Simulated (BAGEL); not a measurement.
# CH8BNSi (SMILES BN(C)[SiH3]): RI-MP2/6-31G(d) (density fitting with cc-pvqz-jkfit, spherical functions)

Aim: the energy change on altering one bond length of CH8BNSi at RI-MP2/6-31G* (density fitting with cc-pvqz-jkfit, spherical functions), from 2 runs. 

The results are computed with BAGEL 1.2.2.

2 further runs of the same task are left out: 2 set aside as unsound or not needed.

### 1 The system as given

The species is CH8BNSi (12 atoms), meant as a singlet with charge 0. As SMILES, `BN(C)[SiH3]`. The shape is that of a PBE0-D4/def2-TZVP optimisation.

Bond lengths: B1–N2 1.396 Å, N2–C3 1.458 Å, N2–Si4 1.751 Å, B1–H5 1.197 Å, B1–H6 1.200 Å, C3–H7 1.090 Å, C3–H8 1.095 Å, C3–H9 1.095 Å, Si4–H10 1.488 Å, Si4–H11 1.479 Å, Si4–H12 1.488 Å. Some angles: B1–N2–C3 121.9°, B1–N2–Si4 122.4°, C3–N2–Si4 115.8°, N2–B1–H5 119.3°, N2–B1–H6 119.3°, N2–C3–H7 109.8°, N2–C3–H8 111.1°, N2–C3–H9 111.1°, N2–Si4–H10 109.3°, N2–Si4–H11 109.3°.

### 2 The energy at RI-MP2/6-31G(d) (density fitting with cc-pvqz-jkfit, spherical functions)

calc.json

```json
{ "bagel" : [

{
  "title" : "molecule",
  "basis" : "6-31gs.json",
  "df_basis" : "cc-pvqz-jkfit",
  "angstrom" : true,
  "geometry" : [
    { "atom" : "B", "xyz" : [    0.889800,    0.833600,    1.104200 ] },
    { "atom" : "N", "xyz" : [    0.070800,    0.136300,    0.215000 ] },
    { "atom" : "C", "xyz" : [   -1.362600,   -0.009500,    0.440600 ] },
    { "atom" : "Si", "xyz" : [    0.692900,   -0.617800,   -1.237300 ] },
    { "atom" : "H", "xyz" : [    2.061000,    0.924100,    0.872700 ] },
    { "atom" : "H", "xyz" : [    0.404800,    1.328800,    2.083400 ] },
    { "atom" : "H", "xyz" : [   -1.643400,    0.494400,    1.365400 ] },
    { "atom" : "H", "xyz" : [   -1.938000,    0.428000,   -0.381600 ] },
    { "atom" : "H", "xyz" : [   -1.644100,   -1.064500,    0.520900 ] },
    { "atom" : "H", "xyz" : [    0.397600,   -2.076100,   -1.200500 ] },
    { "atom" : "H", "xyz" : [    2.150200,   -0.383200,   -1.324900 ] },
    { "atom" : "H", "xyz" : [   -0.002200,   -0.049200,   -2.424100 ] }
  ]
},
{ "title" : "hf" },
{ "title" : "mp2", "ncore" : 8 }

]}
```

The basis set 6-31G* is read from a file made from the Basis Set Exchange's data (not shown).

Launch:

```console
$ BAGEL_NUM_THREADS=1 BAGEL calc.json > calc.out
```

The program printed:

```text
* using 1 threads per process

  ===============================================================
  ===============================================================

  *** Geometry ***

  { "atom" : "B", "xyz" : [      1.681478,      1.575276,      2.086636 ] },
  { "atom" : "N", "xyz" : [      0.133793,      0.257570,      0.406291 ] },
  { "atom" : "C", "xyz" : [     -2.574941,     -0.017952,      0.832613 ] },
  { "atom" : "Si", "xyz" : [      1.309391,     -1.167473,     -2.338158 ] },
  { "atom" : "H", "xyz" : [      3.894726,      1.746296,      1.649164 ] },
  { "atom" : "H", "xyz" : [      0.764961,      2.511068,      3.937055 ] },
  { "atom" : "H", "xyz" : [     -3.105576,      0.934281,      2.580232 ] },
  { "atom" : "H", "xyz" : [     -3.662289,      0.808803,     -0.721119 ] },
  { "atom" : "H", "xyz" : [     -3.106899,     -2.011613,      0.984358 ] },
  { "atom" : "H", "xyz" : [      0.751355,     -3.923260,     -2.268616 ] },
  { "atom" : "H", "xyz" : [      4.063289,     -0.724143,     -2.503698 ] },
  { "atom" : "H", "xyz" : [     -0.004157,     -0.092975,     -4.580885 ] },

  Number of auxiliary basis functions:      874

  Since a DF basis is specified, we compute 2- and 3-index integrals:
    o Being stored without compression. Storage requirement is 0.040 GB

  Number of basis functions:       76
  Number of electrons      :       40

    * METHOD: MOLECULE                             1.25

  *** RHF ***

  === Nuclear Repulsion ===
   161.2137846721

      * DIIS with orbital gradients will be used.

  === RHF iteration (6-31gs.json) ===
      0       -410.44755631          0.01893062           0.16
      1       -410.56102310          0.01127735           0.14
      2       -410.60580217          0.00201761           0.14
      3       -410.60786664          0.00031356           0.14
      4       -410.60791358          0.00006113           0.19
      5       -410.60791606          0.00001047           0.14
      6       -410.60791614          0.00000398           0.15
      7       -410.60791615          0.00000124           0.15
      8       -410.60791616          0.00000039           0.14
      9       -410.60791616          0.00000013           0.14
     10       -410.60791616          0.00000004           0.14
     11       -410.60791616          0.00000001           0.14
     12       -410.60791616          0.00000000           0.14
    * SCF iteration converged.

    * Permanent dipole moment:
           (    0.427170,     0.191407,     0.178237) a.u.

    * METHOD: HF                                   2.30

  *** RHF ***

  === Nuclear Repulsion ===
   161.2137846721

      * DIIS with orbital gradients will be used.

  === RHF iteration (6-31gs.json) ===
      0       -410.60791616          0.00000000           0.15
    * SCF iteration converged.

    * Permanent dipole moment:
           (    0.427170,     0.191407,     0.178237) a.u.

  === DF-MP2 calculation ===

    * freezing 8 orbitals
    * 3-index integral transformation done
    * assembly done

      MP2 correlation energy:   -0.4465156759      0.08

      MP2 total energy:       -411.0544318318

    * METHOD: MP2                                  0.40

  ===============================================================
```

Wall time 4.2 s (1 thread of Intel Xeon Platinum 8259CL at 2.50GHz (Skylake/Cascade Lake), shared host); peak memory 0.17 GiB.

### 3 The distorted shape

input.json

```json
{ "bagel" : [

{
  "title" : "molecule",
  "basis" : "6-31gs.json",
  "df_basis" : "cc-pvqz-jkfit",
  "angstrom" : "true",
  "geometry" : [
    { "atom" : "B", "xyz" : [    1.177477,    0.614867,    1.515267 ] },
    { "atom" : "N", "xyz" : [    0.358477,   -0.082433,    0.626067 ] },
    { "atom" : "C", "xyz" : [   -1.074923,   -0.228233,    0.851667 ] },
    { "atom" : "Si", "xyz" : [    0.980577,   -0.836533,   -0.826233 ] },
    { "atom" : "H", "xyz" : [    2.348677,    0.705367,    1.283767 ] },
    { "atom" : "H", "xyz" : [    0.692477,    1.110067,    2.494467 ] },
    { "atom" : "H", "xyz" : [   -1.355723,    0.275667,    1.776467 ] },
    { "atom" : "H", "xyz" : [   -1.938000,    0.428000,   -0.381600 ] },
    { "atom" : "H", "xyz" : [   -1.356423,   -1.283233,    0.931967 ] },
    { "atom" : "H", "xyz" : [    0.685277,   -2.294833,   -0.789433 ] },
    { "atom" : "H", "xyz" : [    2.437877,   -0.601933,   -0.913833 ] },
    { "atom" : "H", "xyz" : [    0.285477,   -0.267933,   -2.013033 ] }
  ]
},
{
  "title" : "hf"
},
{
  "title" : "mp2",
  "ncore" : 8
}

]}
```

The basis set 6-31G* is read from a file made from the Basis Set Exchange's data (not shown).

Launch:

```console
$ BAGEL_NUM_THREADS=1 BAGEL input.json > input.out
```

The program printed:

```text
* using 1 threads per process

  ===============================================================
  ===============================================================

  *** Geometry ***

  { "atom" : "B", "xyz" : [      2.225109,      1.161930,      2.863440 ] },
  { "atom" : "N", "xyz" : [      0.677423,     -0.155776,      1.183095 ] },
  { "atom" : "C", "xyz" : [     -2.031310,     -0.431298,      1.609417 ] },
  { "atom" : "Si", "xyz" : [      1.853022,     -1.580818,     -1.561354 ] },
  { "atom" : "H", "xyz" : [      4.438356,      1.332950,      2.425968 ] },
  { "atom" : "H", "xyz" : [      1.308592,      2.097723,      4.713859 ] },
  { "atom" : "H", "xyz" : [     -2.561945,      0.520935,      3.357036 ] },
  { "atom" : "H", "xyz" : [     -3.662289,      0.808803,     -0.721119 ] },
  { "atom" : "H", "xyz" : [     -2.563268,     -2.424959,      1.761162 ] },
  { "atom" : "H", "xyz" : [      1.294986,     -4.336606,     -1.491812 ] },
  { "atom" : "H", "xyz" : [      4.606920,     -1.137489,     -1.726894 ] },
  { "atom" : "H", "xyz" : [      0.539473,     -0.506320,     -3.804081 ] },

  Number of auxiliary basis functions:      874

  Since a DF basis is specified, we compute 2- and 3-index integrals:
    o Being stored without compression. Storage requirement is 0.040 GB

  Number of basis functions:       76
  Number of electrons      :       40

    * METHOD: MOLECULE                             1.24

  *** RHF ***

  === Nuclear Repulsion ===
   159.4790253778

      * DIIS with orbital gradients will be used.

  === RHF iteration (6-31gs.json) ===
      0       -410.36138266          0.01893177           0.15
      1       -410.47394751          0.01166568           0.15
      2       -410.52278371          0.00205149           0.14
      3       -410.52510844          0.00033705           0.15
      4       -410.52517037          0.00008659           0.15
      5       -410.52517756          0.00001954           0.15
      6       -410.52517797          0.00000669           0.15
      7       -410.52517800          0.00000261           0.18
      8       -410.52517801          0.00000073           0.15
      9       -410.52517801          0.00000024           0.14
     10       -410.52517801          0.00000007           0.14
     11       -410.52517801          0.00000002           0.15
     12       -410.52517801          0.00000001           0.17
    * SCF iteration converged.

    * Permanent dipole moment:
           (    0.153909,     0.301936,    -0.047267) a.u.

    * METHOD: HF                                   2.33

  *** RHF ***

  === Nuclear Repulsion ===
   159.4790253778

      * DIIS with orbital gradients will be used.

  === RHF iteration (6-31gs.json) ===
      0       -410.52517801          0.00000000           0.15
    * SCF iteration converged.

    * Permanent dipole moment:
           (    0.153909,     0.301936,    -0.047268) a.u.

  === DF-MP2 calculation ===

    * freezing 8 orbitals
    * 3-index integral transformation done
    * assembly done

      MP2 correlation energy:   -0.4542346658      0.09

      MP2 total energy:       -410.9794126747

    * METHOD: MP2                                  0.47

  ===============================================================
```

It took 4.5 s on 1 thread of Intel Xeon Platinum 8259CL at 2.50GHz (Skylake/Cascade Lake), shared host; peak memory 0.17 GiB.

### 4 Results

Level: RI-MP2/6-31G* (density fitting with cc-pvqz-jkfit, spherical functions), 8 core orbitals frozen.

| quantity | value |
| --- | --- |
| first shape: total energy | -411.05443 Eh |
| first shape: correlation energy (8 core orbitals frozen) | -446.5 mEh |
| distorted shape: total energy | -410.97941 Eh |
| distorted shape: correlation energy (8 core orbitals frozen) | -454.2 mEh |
| energy change with the C3–H8 bond stretched from 1.095 to 1.642 Å | 2.041 eV |

What this shows: With the C3–H8 bond stretched from 1.095 to 1.642 Å the energy rises by 2.04 eV (197 kJ/mol). The first shape isn't relaxed at this level, so the change isn't measured from a minimum.
